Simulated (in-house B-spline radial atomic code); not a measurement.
# Cn¹⁵⁺: excited configurations

Aim: the energies of several excited configurations of Cn¹⁵⁺ above a reference configuration, each from its own self-consistent run.

The numbers are computed with in-house B-spline radial atomic code version 1 (Dirac-Hartree-Fock, average of configuration, Fermi nucleus, basis-set limit), except any that are marked as measured or tabulated.

### 1 Starting point

| Quantity | Value |
| --- | --- |
| element | copernicium (Z = 112) |
| charge | +15 |
| electrons | 97 |
| configuration | [Rn] 5f11 |
| Hamiltonian | Dirac-Coulomb |
| nucleus | Fermi, rms radius 6.072 fm |

The outer shells:

[Rn] 5f11
```
[Rn] core
5f [↑↓][↑↓][↑↓][↑↓][↑ ][↑ ][↑ ]
```

The boxes draw the filling by Hund's rule, which heavy ions in jj coupling don't follow; these runs average over all states of the configuration.

The configuration is taken from the isoelectronic series, and need not be the lowest at this charge.

Settings of the run:

```ini
Z = 112
electrons = 97.0
configuration = [Rn] 5f11
hamiltonian = dirac
method = hf
spin_polarised = False
nucleus = fermi
rms_radius = 6.071585889341805
mass_number = 285
atomic_mass = 285.177227
speed_of_light = 137.035999084
```

This reference run was done before. Its total energy is -47258.570232 hartree, and its levels are (the highest eight at most):

| orbital | occupation | energy (eV) | <r> (bohr) |
| --- | --- | --- | --- |
| 5p3/2 | 4 | -774.65 | 0.5416 |
| 5d3/2 | 4 | -604.26 | 0.5709 |
| 5d5/2 | 6 | -572.14 | 0.5940 |
| 6s1/2 | 2 | -418.57 | 0.8843 |
| 6p1/2 | 2 | -370.31 | 0.9215 |
| 5f5/2 | 4.71429 | -369.58 | 0.6617 |
| 5f7/2 | 6.28571 | -362.49 | 0.6744 |
| 6p3/2 | 4 | -309.96 | 1.072 |

### 2 [Xe] 4f14 5d9 5f11 6s2 6p6 9g1

Settings: those of step 1 with these lines changed.

```diff
@@ -2,3 +2,3 @@
 electrons = 97.0
-configuration = [Rn] 5f11
+configuration = [Xe] 4f14 5d9 5f11 6s2 6p6 9g1
 hamiltonian = dirac
```

From the run's result record (rounded, not every field):

```text
status: converged
iterations: 9
energy [hartree]: {"total": -47239.0394005, "kinetic": 67376.0505591, "nuclear": -129653.954908, "coulomb": 15697.812642, "exact_exchange": -658.947693468}
breit [hartree]: {"gaunt": 88.6817, "retardation": -8.968399, "frequency_dependence": -2.554816}
qed [hartree]: {"uehling": -30.985, "wichmann_kroll": 1.957831}
recoil [hartree]: 0.04390955
orbitals [hartree, bohr; first row names the columns]:
  - ["name", "occ", "eps", "<r>"]
  - ["1s1/2", 2.0, -7083.0433, 0.0098231]
  - ["2s1/2", 2.0, -1457.1658, 0.040267]
  - ["2p1/2", 2.0, -1417.9994, 0.031272]
  - ["2p3/2", 4.0, -1019.3954, 0.044629]
  - ["3s1/2", 2.0, -403.06049, 0.10672]
  - ["3p1/2", 2.0, -384.23302, 0.098717]
  - ["3p3/2", 4.0, -287.21744, 0.12242]
  - ["3d3/2", 4.0, -258.12194, 0.10448]
  - ["3d5/2", 6.0, -241.63095, 0.11093]
  - ["4s1/2", 2.0, -125.52099, 0.22909]
  - ["4p1/2", 2.0, -116.30837, 0.22467]
  - ["4p3/2", 4.0, -88.402154, 0.26699]
  - ["4d3/2", 4.0, -74.097555, 0.25881]
  - ["4d5/2", 6.0, -69.56269, 0.27021]
  - ["5s1/2", 2.0, -41.744443, 0.45348]
  - ["5p1/2", 2.0, -37.516097, 0.4607]
  - ["5p3/2", 4.0, -29.443917, 0.53959]
  - ["4f5/2", 6.0, -50.861039, 0.2494]
  - ["4f7/2", 8.0, -49.543054, 0.25469]
  - ["5d3/2", 3.6, -23.214289, 0.56751]
  - ["5d5/2", 5.4, -22.02146, 0.59007]
  - ["5f5/2", 4.7143, -14.506911, 0.65346]
  - ["5f7/2", 6.2857, -14.238807, 0.66552]
  - ["6s1/2", 2.0, -16.176186, 0.87478]
  - ["6p1/2", 2.0, -14.374366, 0.90997]
  - ["6p3/2", 4.0, -12.072606, 1.0547]
  - ["9g7/2", 0.44444, -1.8356998, 5.8862]
  - ["9g9/2", 0.55556, -1.8337604, 5.8931]
sum_r [bohr^k]: {"-1": 1158.515, "1": 40.64953, "2": 61.64646}
energy_minus_base [hartree]: 19.5308316
```

Run time: 3 s. Hardware: 1 thread, shared host.

energy_minus_base is the energy less that of the reference run.

### 3 [Xe] 4f14 5d10 5f11 6s2 6p5 8s1

Settings: those of step 2 with these lines changed.

```diff
@@ -2,3 +2,3 @@
 electrons = 97.0
-configuration = [Xe] 4f14 5d9 5f11 6s2 6p6 9g1
+configuration = [Xe] 4f14 5d10 5f11 6s2 6p5 8s1
 hamiltonian = dirac
```

Result record:

```text
status: converged
iterations: 9
energy [hartree]: {"total": -47251.4432976, "kinetic": 67385.8916871, "nuclear": -129736.689933, "coulomb": 15760.0642412, "exact_exchange": -660.70929288}
breit [hartree]: {"gaunt": 88.68651, "retardation": -8.96962, "frequency_dependence": -2.553052}
qed [hartree]: {"uehling": -30.98444, "wichmann_kroll": 1.957758}
recoil [hartree]: 0.04390135
orbitals [hartree, bohr; first row names the columns]:
  - ["name", "occ", "eps", "<r>"]
  - ["1s1/2", 2.0, -7082.2881, 0.009823]
  - ["2s1/2", 2.0, -1456.3852, 0.040267]
  - ["2p1/2", 2.0, -1417.2182, 0.031272]
  - ["2p3/2", 4.0, -1018.6148, 0.044629]
  - ["3s1/2", 2.0, -402.31757, 0.10673]
  - ["3p1/2", 2.0, -383.48339, 0.098723]
  - ["3p3/2", 4.0, -286.47988, 0.12244]
  - ["3d3/2", 4.0, -257.37912, 0.10449]
  - ["3d5/2", 6.0, -240.89127, 0.11094]
  - ["4s1/2", 2.0, -124.82428, 0.22912]
  - ["4p1/2", 2.0, -115.61018, 0.22471]
  - ["4p3/2", 4.0, -87.71313, 0.26708]
  - ["4d3/2", 4.0, -73.416843, 0.25863]
  - ["4d5/2", 6.0, -68.884869, 0.27]
  - ["5s1/2", 2.0, -41.153685, 0.45439]
  - ["5p1/2", 2.0, -36.944967, 0.46224]
  - ["5p3/2", 4.0, -28.925866, 0.54209]
  - ["4f5/2", 6.0, -50.170371, 0.24955]
  - ["4f7/2", 8.0, -48.853663, 0.25484]
  - ["5d3/2", 4.0, -22.663328, 0.5699]
  - ["5d5/2", 6.0, -21.482405, 0.59299]
  - ["5f5/2", 4.7143, -14.025411, 0.65882]
  - ["5f7/2", 6.2857, -13.765169, 0.6713]
  - ["6s1/2", 2.0, -15.718132, 0.87878]
  - ["6p1/2", 1.6667, -13.978328, 0.91566]
  - ["6p3/2", 3.3333, -11.731715, 1.0623]
  - ["8s1/2", 1.0, -4.9796782, 2.4519]
sum_r [bohr^k]: {"-1": 1159.254, "1": 36.93299, "2": 28.4451}
energy_minus_base [hartree]: 7.1269345
```

It took 2.3 s on 1 thread, shared host.

### 4 Run with [Xe] 4f14 5d9 5f11 6s2 6p6 9d1

Settings: those of step 3 with these lines changed.

```diff
@@ -2,3 +2,3 @@
 electrons = 97.0
-configuration = [Xe] 4f14 5d10 5f11 6s2 6p5 8s1
+configuration = [Xe] 4f14 5d9 5f11 6s2 6p6 9d1
 hamiltonian = dirac
```

Result record:

```text
status: converged
iterations: 9
energy [hartree]: {"total": -47239.895905, "kinetic": 67376.9603512, "nuclear": -129661.247279, "coulomb": 15703.3515328, "exact_exchange": -658.960509673}
breit [hartree]: {"gaunt": 88.68325, "retardation": -8.96865, "frequency_dependence": -2.554826}
qed [hartree]: {"uehling": -30.98498, "wichmann_kroll": 1.957829}
recoil [hartree]: 0.0439108
orbitals [hartree, bohr; first row names the columns]:
  - ["name", "occ", "eps", "<r>"]
  - ["1s1/2", 2.0, -7082.978, 0.0098231]
  - ["2s1/2", 2.0, -1457.1015, 0.040267]
  - ["2p1/2", 2.0, -1417.9347, 0.031272]
  - ["2p3/2", 4.0, -1019.3314, 0.044629]
  - ["3s1/2", 2.0, -402.99993, 0.10672]
  - ["3p1/2", 2.0, -384.17206, 0.098718]
  - ["3p3/2", 4.0, -287.15764, 0.12243]
  - ["3d3/2", 4.0, -258.06131, 0.10449]
  - ["3d5/2", 6.0, -241.57065, 0.11094]
  - ["4s1/2", 2.0, -125.46493, 0.22909]
  - ["4p1/2", 2.0, -116.2522, 0.22468]
  - ["4p3/2", 4.0, -88.346673, 0.26699]
  - ["4d3/2", 4.0, -74.041929, 0.25882]
  - ["4d5/2", 6.0, -69.50724, 0.27021]
  - ["5s1/2", 2.0, -41.690018, 0.45347]
  - ["5p1/2", 2.0, -37.461615, 0.46069]
  - ["5p3/2", 4.0, -29.388697, 0.53957]
  - ["4f5/2", 6.0, -50.804833, 0.24941]
  - ["4f7/2", 8.0, -49.486947, 0.25469]
  - ["5d3/2", 3.6, -23.15887, 0.56747]
  - ["5d5/2", 5.4, -21.965904, 0.59003]
  - ["5f5/2", 4.7143, -14.450594, 0.65344]
  - ["5f7/2", 6.2857, -14.182441, 0.66549]
  - ["6s1/2", 2.0, -16.120144, 0.87474]
  - ["6p1/2", 2.0, -14.318425, 0.90991]
  - ["6p3/2", 4.0, -12.016392, 1.0546]
  - ["9d3/2", 0.4, -2.7156435, 4.2797]
  - ["9d5/2", 0.6, -2.6747272, 4.3472]
sum_r [bohr^k]: {"-1": 1158.58, "1": 39.07863, "2": 43.08055}
energy_minus_base [hartree]: 18.674327
```

It took 2.5 s on 1 thread, shared host.

### 5 Run with [Xe] 4f13 5d10 5f11 6s2 6p6 8p1

Settings: those of step 4 with these lines changed.

```diff
@@ -2,3 +2,3 @@
 electrons = 97.0
-configuration = [Xe] 4f14 5d9 5f11 6s2 6p6 9d1
+configuration = [Xe] 4f13 5d10 5f11 6s2 6p6 8p1
 hamiltonian = dirac
```

Result record:

```text
status: converged
iterations: 9
energy [hartree]: {"total": -47214.6317523, "kinetic": 67359.2936216, "nuclear": -129563.378398, "coulomb": 15645.9601352, "exact_exchange": -656.507111264}
breit [hartree]: {"gaunt": 88.69845, "retardation": -8.974202, "frequency_dependence": -2.557016}
qed [hartree]: {"uehling": -30.98837, "wichmann_kroll": 1.958048}
recoil [hartree]: 0.04390922
orbitals [hartree, bohr; first row names the columns]:
  - ["name", "occ", "eps", "<r>"]
  - ["1s1/2", 2.0, -7083.8864, 0.0098231]
  - ["2s1/2", 2.0, -1458.1164, 0.040269]
  - ["2p1/2", 2.0, -1418.9201, 0.031274]
  - ["2p3/2", 4.0, -1020.3662, 0.044632]
  - ["3s1/2", 2.0, -404.1588, 0.10672]
  - ["3p1/2", 2.0, -385.3195, 0.098714]
  - ["3p3/2", 4.0, -288.29576, 0.1224]
  - ["3d3/2", 4.0, -259.19296, 0.10446]
  - ["3d5/2", 6.0, -242.70509, 0.1109]
  - ["4s1/2", 2.0, -126.30889, 0.22866]
  - ["4p1/2", 2.0, -117.09998, 0.2242]
  - ["4p3/2", 4.0, -89.031523, 0.26623]
  - ["4d3/2", 4.0, -74.736567, 0.25762]
  - ["4d5/2", 6.0, -70.163838, 0.26887]
  - ["5s1/2", 2.0, -41.92894, 0.45152]
  - ["5p1/2", 2.0, -37.708558, 0.45849]
  - ["5p3/2", 4.0, -29.532534, 0.53671]
  - ["4f5/2", 5.5714, -51.622541, 0.24738]
  - ["4f7/2", 7.4286, -50.289165, 0.25255]
  - ["5d3/2", 4.0, -23.226725, 0.56391]
  - ["5d5/2", 6.0, -22.0105, 0.58644]
  - ["5f5/2", 4.7143, -14.482731, 0.64718]
  - ["5f7/2", 6.2857, -14.20733, 0.65928]
  - ["6s1/2", 2.0, -16.051611, 0.87147]
  - ["6p1/2", 2.0, -14.244264, 0.90633]
  - ["6p3/2", 4.0, -11.927984, 1.0515]
  - ["8p1/2", 0.33333, -4.6703888, 2.5576]
  - ["8p3/2", 0.66667, -4.2762611, 2.7948]
sum_r [bohr^k]: {"-1": 1157.707, "1": 37.60724, "2": 30.52443}
energy_minus_base [hartree]: 43.9384798
```

Run time: 2.5 s. Hardware: 1 thread, shared host.

Radial density 4πr²n(r) and radial functions P(r) = rR(r):

| r (bohr) | 4πr²n | 4f7/2 | 5f7/2 | 8p3/2 |
| --- | --- | --- | --- | --- |
| 0.00144 | 103.5 | 0.0000 | 0.0000 | 0.0031 |
| 0.00230 | 148.3 | 0.0000 | 0.0000 | 0.0069 |
| 0.00365 | 188.5 | 0.0000 | 0.0000 | 0.0148 |
| 0.00581 | 203.9 | 0.0001 | 0.0001 | 0.0303 |
| 0.00924 | 184.5 | 0.0008 | 0.0004 | 0.0573 |
| 0.0147 | 170.9 | 0.0041 | 0.0021 | 0.0943 |
| 0.0234 | 210.9 | 0.0204 | 0.0105 | 0.1189 |
| 0.0372 | 218.1 | 0.0894 | 0.0459 | 0.0747 |
| 0.0592 | 191.1 | 0.3277 | 0.1661 | -0.0721 |
| 0.0942 | 229.4 | 0.9237 | 0.4525 | -0.1538 |
| 0.150 | 157.5 | 1.7941 | 0.7838 | 0.0811 |
| 0.238 | 168.1 | 2.0719 | 0.5212 | 0.1742 |
| 0.379 | 74.73 | 1.1704 | -0.6728 | -0.2601 |
| 0.603 | 62.42 | 0.2429 | -1.4009 | 0.0527 |
| 0.960 | 22.26 | 0.0114 | -0.7838 | 0.3128 |
| 1.53 | 2.367 | -0.0002 | -0.1325 | -0.5455 |
| 2.43 | 0.3735 | 0.0000 | -0.0040 | 0.5128 |
| 3.86 | 0.1753 | 0.0000 | 0.0000 | 0.4602 |
| 6.15 | 0.0001210 | 0.0000 | 0.0000 | 0.0129 |
| 9.78 | 1.602e-10 | 0.0000 | 0.0000 | 0.0000 |

Clear maxima of the radial density (full grid of the record): 0.0058, 0.029, 0.094, 0.19, 3.1 bohr.

X-ray form factor of the spherical density:

| sinθ/λ (1/Å) | f (electrons) |
| --- | --- |
| 0 | 97.000 |
| 0.1 | 94.907 |
| 0.2 | 89.889 |
| 0.3 | 83.440 |
| 0.4 | 76.145 |
| 0.6 | 62.240 |
| 0.8 | 51.781 |
| 1 | 44.311 |
| 1.4 | 34.479 |
| 1.8 | 27.748 |
| 2.5 | 19.326 |
| 4 | 12.024 |
| 6 | 7.478 |

### 6 [Xe] 4f14 5d10 5f11 6s2 6p5 8g1

Settings: those of step 5 with these lines changed.

```diff
@@ -2,3 +2,3 @@
 electrons = 97.0
-configuration = [Xe] 4f13 5d10 5f11 6s2 6p6 8p1
+configuration = [Xe] 4f14 5d10 5f11 6s2 6p5 8g1
 hamiltonian = dirac
```

Result record:

```text
status: converged
iterations: 10
energy [hartree]: {"total": -47248.8138823, "kinetic": 67381.6032845, "nuclear": -129713.14069, "coulomb": 15743.3801731, "exact_exchange": -660.656649456}
breit [hartree]: {"gaunt": 88.68127, "retardation": -8.96895, "frequency_dependence": -2.553192}
qed [hartree]: {"uehling": -30.98223, "wichmann_kroll": 1.957633}
recoil [hartree]: 0.04389857
orbitals [hartree, bohr; first row names the columns]:
  - ["name", "occ", "eps", "<r>"]
  - ["1s1/2", 2.0, -7082.4821, 0.009823]
  - ["2s1/2", 2.0, -1456.5706, 0.040267]
  - ["2p1/2", 2.0, -1417.4065, 0.031272]
  - ["2p3/2", 4.0, -1018.8005, 0.044629]
  - ["3s1/2", 2.0, -402.4957, 0.10673]
  - ["3p1/2", 2.0, -383.66351, 0.098723]
  - ["3p3/2", 4.0, -286.65817, 0.12243]
  - ["3d3/2", 4.0, -257.55887, 0.10449]
  - ["3d5/2", 6.0, -241.07052, 0.11094]
  - ["4s1/2", 2.0, -124.99494, 0.22912]
  - ["4p1/2", 2.0, -115.78272, 0.22471]
  - ["4p3/2", 4.0, -87.884134, 0.26707]
  - ["4d3/2", 4.0, -73.588751, 0.25862]
  - ["4d5/2", 6.0, -69.056422, 0.26999]
  - ["5s1/2", 2.0, -41.319469, 0.45442]
  - ["5p1/2", 2.0, -37.113277, 0.46224]
  - ["5p3/2", 4.0, -29.093951, 0.54207]
  - ["4f5/2", 6.0, -50.34305, 0.24954]
  - ["4f7/2", 8.0, -49.026173, 0.25483]
  - ["5d3/2", 4.0, -22.832292, 0.56988]
  - ["5d5/2", 6.0, -21.651266, 0.59296]
  - ["5f5/2", 4.7143, -14.194678, 0.6587]
  - ["5f7/2", 6.2857, -13.934366, 0.67116]
  - ["6s1/2", 2.0, -15.879436, 0.87894]
  - ["6p1/2", 1.6667, -14.142992, 0.91534]
  - ["6p3/2", 3.3333, -11.893034, 1.0615]
  - ["8g7/2", 0.44444, -2.3516051, 4.4413]
  - ["8g9/2", 0.55556, -2.3486429, 4.4477]
sum_r [bohr^k]: {"-1": 1159.044, "1": 38.92119, "2": 44.32046}
energy_minus_base [hartree]: 9.75634978
```

Wall time 3 s (1 thread, shared host).

### 7 All configurations in order

| net move | configuration | energy above the reference (eV) | largest <r> (bohr) |
| --- | --- | --- | --- |
| 6p → 8s | [Xe] 4f14 5d10 5f11 6s2 6p5 8s1 | 193.93 | 2.45 |
| 6p → 8g | [Xe] 4f14 5d10 5f11 6s2 6p5 8g1 | 265.48 | 4.45 |
| 5d → 9d | [Xe] 4f14 5d9 5f11 6s2 6p6 9d1 | 508.15 | 4.35 |
| 5d → 9g | [Xe] 4f14 5d9 5f11 6s2 6p6 9g1 | 531.46 | 5.89 |
| 4f → 8p | [Xe] 4f13 5d10 5f11 6s2 6p6 8p1 | 1195.63 | 2.79 |

Quantum defects of the promoted electron, δ = n − ζ/√(−2ε) with ζ = 16 and ε its orbital energy in hartree:

| promotion | δ |
| --- | --- |
| 6p → 8s | 2.930 |
| 6p → 8g | 0.620 |
| 5d → 9d | 2.103 |
| 5d → 9g | 0.647 |
| 4f → 8p | 2.611 |

The lowest of them is 6p → 8s at 193.93 eV and the highest 4f → 8p at 1195.63 eV. Koopmans' estimate of the ionisation threshold is 309.96 eV; 3 configurations exceed it by over 2 % and could autoionise. Two partly filled shells share a symmetry and can mix in the average, which may lower the energy, for: 5d → 9d; 4f → 8p. These are averages over configurations, without correlation, not spectroscopic levels.
